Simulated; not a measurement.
# C₂H₄BNO with the probe H: a probe moved round a molecule

Aim: map the energy of C₂H₄BNO (SMILES CBN=C=O) with the probe H over two coordinates, and find its wells, ridges and stiffness.

The runs use an electronic-structure code; UKS B3LYP-D4/def2-SVP.

## 1. Where the work starts

SMILES `CBN=C=O`, 9 atoms, charge 0, spin multiplicity 1.

Atoms are counted from 1 here; the program's logs count them from 0.

Bond lengths: C1–B2 1.567 Å, C1–H6 1.114 Å, C1–H7 1.113 Å, C1–H8 1.107 Å, B2–N3 1.420 Å, B2–H9 1.222 Å, N3–C4 1.209 Å, C4–O5 1.182 Å. Angles: B2–C1–H6 108.8°, B2–C1–H7 109.6°, B2–C1–H8 115.2°, H6–C1–H7 104.4°, H6–C1–H8 108.9°, H7–C1–H8 109.3°, C1–B2–N3 122.3°, C1–B2–H9 120.8°, N3–B2–H9 116.9°, B2–N3–C4 175.9°, N3–C4–O5 179.2°.

Geometry (Å):

```xyz
9
charge 0, multiplicity 1
C    -0.3251   -0.1283   -1.3795
B     0.2796    0.5749   -0.1160
N     0.2426   -0.0194    1.1726
C     0.2522   -0.4545    2.3004
O     0.2536   -0.8938    3.3980
H    -1.1190    0.5248   -1.8087
H     0.4467   -0.1885   -2.1791
H    -0.7469   -1.1360   -1.2014
H     0.8049    1.6746   -0.2034
```

This geometry comes from a loose relaxation at PBE in a small basis, which is not shown.

## 2. The minimum at this level

The input, input.yaml:

```yaml
crystal:
  periodic: [false, false, false]
  atoms:
    - { symbol: C, position_ang: [-0.325056, -0.128318, -1.379472] }
    - { symbol: B, position_ang: [0.27956, 0.574875, -0.116023] }
    - { symbol: "N", position_ang: [0.242561, -0.019387, 1.17261] }
    - { symbol: C, position_ang: [0.252183, -0.454471, 2.300436] }
    - { symbol: O, position_ang: [0.253588, -0.893803, 3.39797] }
    - { symbol: H, position_ang: [-1.119016, 0.524804, -1.80866] }
    - { symbol: H, position_ang: [0.446678, -0.188545, -2.179115] }
    - { symbol: H, position_ang: [-0.746887, -1.135972, -1.201428] }
    - { symbol: H, position_ang: [0.80489, 1.674618, -0.203417] }
basis:
  gaussian: { orbitals: def2-SVP }
hamiltonian:
  xc: { name: B3LYP }
  dispersion: d4
output:
  forces: true
relax:
  f_tol: 0.003
  max_steps: 120
```

Started as:

```bash
dft run input.yaml --threads 1 --pin off --max-ram 2560MiB --backend cpu --events-out ev --progress --plain --runs-dir out
```

Log (excerpt; [...] marks lines left out):

```text
Warning: RAYON_NUM_THREADS=1 ignored (pool sized by the plan → 1); use --threads N
[...]
Functional definition: B3LYP
[...]
1010 factors; integrals over basis functions are off by at most 3.3e-4 eV
[...]
mean field -6349.03372058 eV, -233.3226857017 hartree, gradient 2.1e-5 eV, S^2 0.000000; 0 other end points of the search recorded, 0 dependent functions left out
[...]
reference -6349.03394109 eV, -233.3226938053 hartree; 18, 18 occupied and 72, 72 virtual orbitals, 1010 factors
relax step   1: F+E_penalty+E_count = -6349.25067570 eV  Δ(F+E_penalty+E_count) = +0.000e0 eV  max|allowed force component| = 1.030e0 eV/Å  Δτ_max = 0.0000 Å  (27 SCF iters, accepted)
[...]
relax step   3: F+E_penalty+E_count = -6349.26674744 eV  Δ(F+E_penalty+E_count) = -3.489e-4 eV  max|allowed force component| = 2.740e-2 eV/Å  Δτ_max = 0.0043 Å  (24 SCF iters, accepted)
[...]
relax step   5: F+E_penalty+E_count = -6349.26679200 eV  Δ(F+E_penalty+E_count) = -2.484e-5 eV  max|allowed force component| = 3.276e-3 eV/Å  Δτ_max = 0.0061 Å  (24 SCF iters, accepted)
[...]
relax step   7: F+E_penalty+E_count = -6349.26681799 eV  Δ(F+E_penalty+E_count) = -1.379e-5 eV  max|allowed force component| = 3.703e-3 eV/Å  Δτ_max = 0.0141 Å  (32 SCF iters, accepted)
[...]
relax step   8: F+E_penalty+E_count = -6349.26682150 eV  Δ(F+E_penalty+E_count) = -3.513e-6 eV  max|allowed force component| = 2.925e-3 eV/Å  Δτ_max = 0.0042 Å  (23 SCF iters, accepted)
[...]
relax step   9: F+E_penalty+E_count = -6349.26682424 eV  Δ(F+E_penalty+E_count) = -2.739e-6 eV  max|allowed force component| = 1.267e-3 eV/Å  Δτ_max = 0.0060 Å  (23 SCF iters, accepted)
1010 factors; integrals over basis functions are off by at most 3.2e-4 eV
mean field -6349.04910291 eV, -233.3232509919 hartree, gradient 1.4e-5 eV, S^2 0.000000; 1 other end points of the search recorded, 0 dependent functions left out
[...]
reference -6349.04932262 eV, -233.3232590660 hartree; 18, 18 occupied and 72, 72 virtual orbitals, 1010 factors
Total energy: -6349.26704394 eV, -233.3312601772 hartree
Atom 0 at    -0.327030    -0.123928    -1.375416 Å, force     0.000075     0.001085    -0.000401 eV/Å
Atom 1 at     0.269170     0.580419    -0.111481 Å, force    -0.000705    -0.001267     0.000262 eV/Å
Atom 2 at     0.241401    -0.020145     1.172039 Å, force     0.000681     0.000032     0.000577 eV/Å
Atom 3 at     0.258910    -0.456949     2.288228 Å, force    -0.000182     0.000507    -0.000080 eV/Å
Atom 4 at     0.268489    -0.897125     3.373821 Å, force    -0.000069    -0.000342     0.000127 eV/Å
Atom 5 at    -1.094444     0.529136    -1.830808 Å, force     0.000730    -0.000506    -0.000550 eV/Å
Atom 6 at     0.459168    -0.218219    -2.147285 Å, force    -0.000890     0.000206    -0.000236 eV/Å
Atom 7 at    -0.765741    -1.114918    -1.188621 Å, force     0.000488     0.000445     0.000609 eV/Å
Atom 8 at     0.778578     1.675531    -0.197576 Å, force    -0.000128    -0.000160    -0.000308 eV/Å
Dipole moment:    -0.045716     0.053272    -0.350274 e Å
```

Wall time 20 s (1 thread of Intel Xeon 6975P-C (Granite Rapids), shared host); peak memory 0.18 GiB.

Relaxation path:

```
step  energy from step 1 (eV)  largest force component (eV/Å)
   1                   0.0000                          1.0300
   2                  -0.0157                          0.0816
   3                  -0.0161                          0.0274
   4                  -0.0161                          0.0157
   5                  -0.0161                          0.0033
   6                  -0.0161                          0.0008
   7                  -0.0161                          0.0037
   8                  -0.0161                          0.0029
   9                  -0.0161                          0.0013
```

Distances of close pairs at the start and the end, largest changes first:

```
 bond  before (Å)  after (Å)  change (Å)
B2–H9       1.222      1.211      -0.011
C4–O5       1.182      1.171      -0.011
N3–C4       1.209      1.199      -0.010
C1–H6       1.114      1.106      -0.008
C1–H7       1.113      1.106      -0.007
C1–H8       1.107      1.100      -0.007
C1–B2       1.567      1.565      -0.002
B2–N3       1.420      1.417      -0.002
```

## 3. The part H radical alone, at the geometry typed

The input, input.yaml:

```yaml
crystal:
  periodic: [false, false, false]
  atoms:
    - { symbol: H, position_ang: [0.0, 0.0, 0.0] }
magnetization:
  spin_polarized: true
  initial_magnetization: 1
basis:
  gaussian: { orbitals: def2-SVP }
hamiltonian:
  xc: { name: B3LYP }
```

Started as:

```bash
dft run input.yaml --threads 1 --pin off --max-ram 2560MiB --backend cpu --events-out ev --progress --plain --runs-dir out
```

Log:

```text
Warning: RAYON_NUM_THREADS=1 ignored (pool sized by the plan → 1); use --threads N
Engine: dft, x86_64-unknown-linux-gnu
[... 1 set-up line as earlier in the session ...]
  parameter a0 = 0.2
  parameter ax = 0.72
  parameter ac = 0.81
  exchange = (1 - a0 - ax)*slater_x + ax*b88_x + a0*exact_x
  correlation = (1 - ac)*vwn_rpa_c + ac*lyp_c
46 factors; their error is unknown
mean field evaluation 1: about -13.6398 eV, gradient 1.5e-1 eV
mean field evaluation 2: about -13.6401 eV, gradient 3.7e-3 eV
mean field evaluation 4: about -13.6398 eV, gradient 5.3e-7 eV
mean field -13.63980574 eV, -0.5012536154 hartree, gradient 9.2e-8 eV, S^2 0.750000; 0 other end points of the search recorded, 0 dependent functions left out
reference -13.63994832 eV, -0.5012588554 hartree; 1, 0 occupied and 4, 5 virtual orbitals, 46 factors
Total energy: -13.63994832 eV, -0.5012588554 hartree
```

Run time: 0.08 s. Hardware: 1 thread of Intel Xeon 6975P-C (Granite Rapids), shared host; peak memory 0.071 GiB.

## 4. The grid

The probe is moved over a plane parallel to the molecule's main plane, 3.38 Å above it (x and y are the axes of that plane, centred on the molecule).

First coordinate, x of the probe's H atom: 17 values from −4.56 Å. Second coordinate, y of the probe's H atom: 11 values from −2.85 Å.

Nothing else is relaxed (molecule and probe rigid). Energies count from molecule and probe far apart, each relaxed in its own basis (no counterpoise correction). Points are written as (first, second).

The probe H moves over a plane: parallel to the molecule's main plane, 3.38 Å above it. The molecule is turned into the frame of its main axes, as the inputs below show.

Of the runs on the grid, 3 are shown in the steps below; the others differ only in the two coordinates.

## 5. Grid point (−2.28 Å, 2.85 Å)

The input, input.yaml:

```yaml
crystal:
  periodic: [false, false, false]
  atoms:
    - { symbol: C, position_ang: [2.435094, 0.52091, -1.0e-05] }
    - { symbol: B, position_ang: [1.298602, -0.554951, -0.000132] }
    - { symbol: "N", position_ang: [-0.074544, -0.203748, 0.000219] }
    - { symbol: C, position_ang: [-1.254497, 0.007656, 2.5e-05] }
    - { symbol: O, position_ang: [-2.404655, 0.230133, -0.000102] }
    - { symbol: H, position_ang: [3.090299, 0.361403, 0.876383] }
    - { symbol: H, position_ang: [3.090306, 0.361724, -0.876445] }
    - { symbol: H, position_ang: [2.084823, 1.563373, 0.000226] }
    - { symbol: H, position_ang: [1.56631, -1.735845, -0.000479] }
    - { symbol: H, position_ang: [-2.28, 2.85, 3.38] }
magnetization:
  spin_polarized: true
  initial_magnetization: 1
basis:
  gaussian: { orbitals: def2-SVP }
hamiltonian:
  xc: { name: B3LYP }
  dispersion: d4
output:
  forces: true
```

Started as:

```bash
dft run input.yaml --threads 1 --pin off --max-ram 2560MiB --backend cpu --events-out ev --progress --plain --runs-dir out
```

Log (excerpt; [...] marks lines left out):

```text
Warning: RAYON_NUM_THREADS=1 ignored (pool sized by the plan → 1); use --threads N
[...]
[... 1 set-up line as earlier in the session ...]
[...]
967 factors; integrals over basis functions are off by at most 1.2e-3 eV
[...]
mean field -6362.68896218 eV, -233.8245065748 hartree, gradient 5.3e-5 eV, S^2 0.750000; 0 other end points of the search recorded, 0 dependent functions left out
[...]
reference -6362.68927036 eV, -233.8245179001 hartree; 19, 18 occupied and 76, 77 virtual orbitals, 967 factors
Total energy: -6362.91266515 eV, -233.8327275073 hartree
Atom 0 at     2.435094     0.520910    -0.000010 Å, force     0.000277    -0.000985     0.000279 eV/Å
Atom 1 at     1.298602    -0.554951    -0.000132 Å, force    -0.000757     0.001730     0.000347 eV/Å
Atom 2 at    -0.074544    -0.203748     0.000219 Å, force    -0.001272     0.000049    -0.000207 eV/Å
Atom 3 at    -1.254497     0.007656     0.000025 Å, force     0.001313     0.000128     0.001292 eV/Å
Atom 4 at    -2.404655     0.230133    -0.000102 Å, force    -0.000572     0.002155     0.002207 eV/Å
Atom 5 at     3.090299     0.361403     0.876383 Å, force     0.000292     0.000207    -0.001029 eV/Å
Atom 6 at     3.090306     0.361724    -0.876445 Å, force     0.000299     0.000172     0.000956 eV/Å
Atom 7 at     2.084823     1.563373     0.000226 Å, force    -0.000544    -0.000752    -0.000073 eV/Å
Atom 8 at     1.566310    -1.735845    -0.000479 Å, force     0.000316     0.000283    -0.000067 eV/Å
Atom 9 at    -2.280000     2.850000     3.380000 Å, force     0.000647    -0.002988    -0.003704 eV/Å
Dipole moment:     0.355945     0.025788     0.000187 e Å
```

It took 2.9 s on 1 thread of Intel Xeon 6975P-C (Granite Rapids), shared host; peak memory 0.23 GiB.

Energy on the map's scale: −5.7 meV.

## 6. Grid point (2.28 Å, −2.85 Å)

Changes to input.yaml since step 5:

```diff
@@ -12,3 +12,3 @@
     - { symbol: H, position_ang: [1.56631, -1.735845, -0.000479] }
-    - { symbol: H, position_ang: [-2.28, 2.85, 3.38] }
+    - { symbol: H, position_ang: [2.28, -2.85, 3.38] }
 magnetization:
```

Started as:

```bash
dft run input.yaml --threads 1 --pin off --max-ram 2560MiB --backend cpu --events-out ev --progress --plain --runs-dir out
```

Log (excerpt; [...] marks lines left out):

```text
Warning: RAYON_NUM_THREADS=1 ignored (pool sized by the plan → 1); use --threads N
[...]
[... 1 set-up line as earlier in the session ...]
[...]
968 factors; integrals over basis functions are off by at most 1.2e-3 eV
[...]
mean field -6362.68913304 eV, -233.8245128538 hartree, gradient 5.5e-5 eV, S^2 0.750006; 0 other end points of the search recorded, 0 dependent functions left out
[...]
reference -6362.68942390 eV, -233.8245235427 hartree; 19, 18 occupied and 76, 77 virtual orbitals, 968 factors
Total energy: -6362.91451667 eV, -233.8327955494 hartree
Atom 0 at     2.435094     0.520910    -0.000010 Å, force     0.001006    -0.001628     0.001084 eV/Å
Atom 1 at     1.298602    -0.554951    -0.000132 Å, force     0.001196    -0.001245     0.004667 eV/Å
Atom 2 at    -0.074544    -0.203748     0.000219 Å, force    -0.001254    -0.000503    -0.000152 eV/Å
Atom 3 at    -1.254497     0.007656     0.000025 Å, force     0.001948    -0.000780     0.000536 eV/Å
Atom 4 at    -2.404655     0.230133    -0.000102 Å, force    -0.000895     0.000377     0.000001 eV/Å
Atom 5 at     3.090299     0.361403     0.876383 Å, force    -0.000585    -0.000705    -0.001139 eV/Å
Atom 6 at     3.090306     0.361724    -0.876445 Å, force     0.000224     0.000411     0.000788 eV/Å
Atom 7 at     2.084823     1.563373     0.000226 Å, force    -0.000560    -0.000755    -0.000270 eV/Å
Atom 8 at     1.566310    -1.735845    -0.000479 Å, force     0.000662     0.000451     0.000572 eV/Å
Atom 9 at     2.280000    -2.850000     3.380000 Å, force    -0.001740     0.004378    -0.006087 eV/Å
Dipole moment:     0.357043     0.023228     0.002428 e Å
```

Wall time 3.2 s (1 thread of Intel Xeon 6975P-C (Granite Rapids), shared host); peak memory 0.23 GiB.

On the map this point reads −7.5 meV.

## 7. The run at (1.14 Å, −0.57 Å)

Changes to input.yaml since step 6:

```diff
@@ -12,3 +12,3 @@
     - { symbol: H, position_ang: [1.56631, -1.735845, -0.000479] }
-    - { symbol: H, position_ang: [2.28, -2.85, 3.38] }
+    - { symbol: H, position_ang: [1.14, -0.57, 3.38] }
 magnetization:
```

Started as:

```bash
dft run input.yaml --threads 1 --pin off --max-ram 2560MiB --backend cpu --events-out ev --progress --plain --runs-dir out
```

Log (excerpt; [...] marks lines left out):

```text
Warning: RAYON_NUM_THREADS=1 ignored (pool sized by the plan → 1); use --threads N
[...]
[... 1 set-up line as earlier in the session ...]
[...]
967 factors; integrals over basis functions are off by at most 1.2e-3 eV
[...]
mean field -6362.68924434 eV, -233.8245169438 hartree, gradient 6.1e-5 eV, S^2 0.750037; 0 other end points of the search recorded, 0 dependent functions left out
[...]
reference -6362.68950662 eV, -233.8245265823 hartree; 19, 18 occupied and 76, 77 virtual orbitals, 967 factors
Total energy: -6362.92656772 eV, -233.8332384170 hartree
Atom 0 at     2.435094     0.520910    -0.000010 Å, force     0.005879    -0.001609    -0.001472 eV/Å
Atom 1 at     1.298602    -0.554951    -0.000132 Å, force     0.002674    -0.001095     0.022833 eV/Å
Atom 2 at    -0.074544    -0.203748     0.000219 Å, force    -0.011017     0.001826    -0.001244 eV/Å
Atom 3 at    -1.254497     0.007656     0.000025 Å, force     0.012208    -0.002617    -0.000219 eV/Å
Atom 4 at    -2.404655     0.230133    -0.000102 Å, force    -0.004461     0.001162     0.001114 eV/Å
Atom 5 at     3.090299     0.361403     0.876383 Å, force    -0.004183     0.000357    -0.001879 eV/Å
Atom 6 at     3.090306     0.361724    -0.876445 Å, force     0.000083     0.001129    -0.000870 eV/Å
Atom 7 at     2.084823     1.563373     0.000226 Å, force    -0.000819    -0.001022     0.001046 eV/Å
Atom 8 at     1.566310    -1.735845    -0.000479 Å, force     0.000264     0.001000    -0.003038 eV/Å
Atom 9 at     1.140000    -0.570000     3.380000 Å, force    -0.000629     0.000869    -0.016272 eV/Å
Dipole moment:     0.355786     0.024603     0.010322 e Å
```

Run time: 3.2 s. Hardware: 1 thread of Intel Xeon 6975P-C (Granite Rapids), shared host; peak memory 0.23 GiB.

That is −19.6 meV from the zero.

## 8. The map

187 points were computed. Energies in meV, from molecule and probe far apart, each relaxed in its own basis (no counterpoise correction); the table lists every other line.

```
y of the probe's H atom (Å) ↓, x of the probe's H atom (Å) →  −4.56  −3.42  −2.28  −1.14   0.00   1.14   2.28   3.42   4.56
                                                        2.85   −3.5   −4.6   −5.7   −6.2   −6.6   −7.0   −7.1   −6.2   −4.4
                                                        2.28   −4.0   −6.0   −7.7   −8.3   −9.0   −9.4   −9.5   −8.5   −5.9
                                                        1.71   −4.7   −7.9  −10.2  −11.0  −12.0  −12.4  −11.7  −10.6   −7.7
                                                        1.14   −5.5   −9.7  −12.4  −13.6  −15.1  −15.4  −12.9  −11.9   −9.3
                                                        0.57   −6.0  −10.9  −13.7  −15.3  −17.5  −17.7  −13.5  −12.6  −10.4
                                                        0.00   −6.0  −11.1  −13.9  −16.1  −18.5  −19.2  −14.7  −13.1  −10.4
                                                       −0.57   −5.6  −10.3  −13.2  −15.7  −18.2  −19.6  −16.0  −13.3   −9.5
                                                       −1.14   −5.0   −8.6  −11.5  −14.4  −16.9  −18.2  −15.7  −12.1   −7.9
                                                       −1.71   −4.3   −6.8   −9.3  −12.0  −14.2  −15.2  −13.4   −9.8   −6.1
                                                       −2.28   −3.8   −5.3   −7.1   −9.2  −11.0  −11.7  −10.3   −7.3   −4.7
                                                       −2.85   −3.3   −4.2   −5.4   −6.8   −8.0   −8.6   −7.5   −5.4   −3.7
```

The largest force on an atom (eV/Å) at each point:

| y of the probe's H atom (Å) ↓, x of the probe's H atom (Å) → | −4.56 | −3.42 | −2.28 | −1.14 | 0.00 | 1.14 | 2.28 | 3.42 | 4.56 |
| --- | --- | --- | --- | --- | --- | --- | --- | --- | --- |
| 2.85 | 0.002 | 0.003 | 0.005 | 0.005 | 0.005 | 0.006 | 0.007 | 0.006 | 0.004 |
| 2.28 | 0.002 | 0.006 | 0.008 | 0.008 | 0.009 | 0.009 | 0.008 | 0.008 | 0.006 |
| 1.71 | 0.004 | 0.009 | 0.011 | 0.011 | 0.012 | 0.012 | 0.006 | 0.007 | 0.007 |
| 1.14 | 0.005 | 0.012 | 0.012 | 0.012 | 0.014 | 0.013 | 0.008 | 0.014 | 0.009 |
| 0.57 | 0.006 | 0.014 | 0.014 | 0.011 | 0.013 | 0.013 | 0.013 | 0.019 | 0.009 |
| 0.00 | 0.006 | 0.014 | 0.014 | 0.010 | 0.012 | 0.018 | 0.013 | 0.017 | 0.009 |
| −0.57 | 0.005 | 0.012 | 0.011 | 0.011 | 0.012 | 0.023 | 0.015 | 0.009 | 0.009 |
| −1.14 | 0.004 | 0.010 | 0.011 | 0.012 | 0.014 | 0.022 | 0.016 | 0.009 | 0.008 |
| −1.71 | 0.003 | 0.007 | 0.009 | 0.012 | 0.013 | 0.017 | 0.013 | 0.010 | 0.006 |
| −2.28 | 0.002 | 0.004 | 0.006 | 0.009 | 0.011 | 0.012 | 0.011 | 0.007 | 0.004 |
| −2.85 | 0.002 | 0.003 | 0.004 | 0.006 | 0.008 | 0.009 | 0.008 | 0.005 | 0.002 |

## 9. Results

| quantity | value |
| --- | --- |
| lowest point | (1.14 Å, −0.57 Å) [nearest 1 B and 1 H at 3.35 Å], −19.6 meV |
| highest computed point | (−4.56 Å, −2.85 Å), 16.3 meV above the lowest |
| largest force on an atom (eV/Å) | 0.002 at (−4.56 Å, −2.85 Å) to 0.023 at (1.14 Å, −0.57 Å); 0.023 at the lowest point |
| time for the whole task | 11 min on 1 thread, shared host |

The lowest computed point is at (1.14 Å, −0.57 Å) [nearest 1 B and 1 H at 3.35 Å], −19.6 meV from molecule and probe far apart, each relaxed in its own basis (no counterpoise correction). The grid is coarse, so the lowest point of the scanned range may lie between grid points; coordinates that were held can hide deeper minima. The grid shows no other well, apart from its symmetry copies. The highest computed point, (−4.56 Å, −2.85 Å), lies 16.3 meV above the lowest. Near the minimum the curvatures are about 0.0038 and 0.0063 eV/Å² along the soft and the stiff direction. No counterpoise correction was made, so wells between separate parts tend to come out somewhat too deep.
